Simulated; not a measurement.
# AlN: the cost of one run

Program: an electronic-structure code. Level of theory: DFT PBE+D3(BJ), scalar-relativistic, plane waves, PAW. These are calculated values, not measurements.

2 further runs of the same task are left out: 2 set aside as unsound or not needed.

## (1) Starting point

It takes space group P-3m1 (No. 164, trigonal). Conventional cell: a = 3.121 Å, b = 3.121 Å, c = 17.500 Å, α = 90.00°, β = 90.00°, γ = 120.00°. Around Al (site symmetry 3m) lie 3 N at 1.80 Å. Around N (site symmetry 3m) lie 3 Al at 1.80 Å.

Structure file:

```cif
data_structure
_symmetry_space_group_name_H-M 'P 1'
_symmetry_Int_Tables_number 1
_cell_length_a 3.1211
_cell_length_b 3.1211
_cell_length_c 17.5000
_cell_angle_alpha 90.000
_cell_angle_beta 90.000
_cell_angle_gamma 120.000
_cell_volume 147.63
loop_
_atom_site_label
_atom_site_type_symbol
_atom_site_fract_x
_atom_site_fract_y
_atom_site_fract_z
_atom_site_occupancy
Al1 Al 0.33334 0.66668 0.25714 1
N1 N 0.66666 0.33334 0.25657 1
Al2 Al 0.33334 0.66668 0.46167 1
N2 N 0.00001 0.99999 0.46224 1
```

This is the geometry at the first point of the grid.

## (3) Plan of the scan

Atoms count from 1 in the order of the input.

The upper layer of a bilayer is slid over the lower one; relaxed at each slide: the heights of all atoms; the origin of the map has Al3 above Al1.

First coordinate, slide of the upper layer along the first cell vector, from Al3 above Al1: 6 values from 0.000 to 0.833, periodic. Second coordinate, slide of the upper layer along the second cell vector, from Al3 above Al1: 6 values from 0.000 to 0.833, periodic.

Relaxed at each point: the heights of all atoms. Points are written as (first, second).

The two vectors of the plane (Å): (3.121, 0.000, 0.000); (-1.560, 2.703, 0.000).

(The set-up runs are not shown.)

## (4) The run at (0/6, 2/6) of the map's two axes

The input, input.yaml:

```yaml
crystal:
  lattice:
    - [3.1210850423, 0.0, 0.0]
    - [-1.5605425212, 2.702938934, 0.0]
    - [0.0, 0.0, 17.5]
  atoms:
    - { symbol: Al, position: [0.3333333333, 0.6666666667, 0.2571428571] }
    - { symbol: "N", position: [0.6666666667, 0.3333333333, 0.2565707804] }
    - { symbol: Al, position: [0.3333333333, 1.0, 0.4616733669] }
    - { symbol: "N", position: [0.0, 1.3333333333, 0.4622395252] }
basis:
  ecutwfc: 420
kpoints:
  mp_grid: { grid: [9, 9, 1] }
hamiltonian:
  xc: pbe
  pseudopotentials: { kind: paw, paw: { folder: soft_1 } }
  dispersion: d3bj
scf:
  occupations: { method: gaussian, width: 0.05 }
output:
  forces: true
  eigenvalues: true
relax:
  adjacent_minimum: "off"
  f_tol: 0.003
  max_steps: 20
  constraints: [{ site: 0 }, { sites: [1, 2, 3], fix: xy }]
efield:
  axis: 3
  dipole_correction: true
  ramp_width: 0.04
```

Started as:

```
$ dft run input.yaml --threads 1 --pin off --max-ram 3072MiB --backend cpu --events-out ev --progress --plain --runs-dir out
```

What time and memory should one allow on 1 thread of AMD EPYC 7R43 (Zen 3), shared host?

About 60 s, with a peak of 0.44 GiB.
